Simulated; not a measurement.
# CS2Si: the cost of one run

Program: an electronic-structure code. Level of theory: RKS B3LYP-D4/def2-SVP. These are calculated values, not measurements.

### Step 1. The system as given

Bond lengths: S1–C2 1.589 Å, C2–Si3 1.816 Å, Si3–S4 1.988 Å. Angles: S1–C2–Si3 137.3°, C2–Si3–S4 144.9°.

As a file:

```xyz
4

S     1.8616   -0.2325    1.5734
C     0.6017   -0.5157    0.6469
Si   -0.4488    0.4228   -0.4999
S    -2.0145    0.3254   -1.7204
```

### Step 2. Relaxing the start

File input.yaml:

```yaml
crystal:
  periodic: [false, false, false]
  atoms:
    - { symbol: S, position_ang: [1.86159, -0.23247, 1.57339] }
    - { symbol: C, position_ang: [0.60174, -0.51573, 0.6469] }
    - { symbol: Si, position_ang: [-0.4488, 0.42276, -0.49992] }
    - { symbol: S, position_ang: [-2.01454, 0.32543, -1.72037] }
basis:
  gaussian: { orbitals: def2-SVP }
hamiltonian:
  xc: b3lyp
  dispersion: d4
relax:
  f_tol: 0.02
  max_steps: 40
scf:
  lower_state_search: "off"
output:
  orbitals: {}
```

On the command line:

```
dft run input.yaml --threads 1 --pin off --max-ram 2048MiB --backend cpu --events-out ev --progress --plain --runs-dir out
```

What time and memory should one allow on 1 thread of Arm Neoverse V1, shared host?

About 12 s, with a peak of 0.12 GiB.
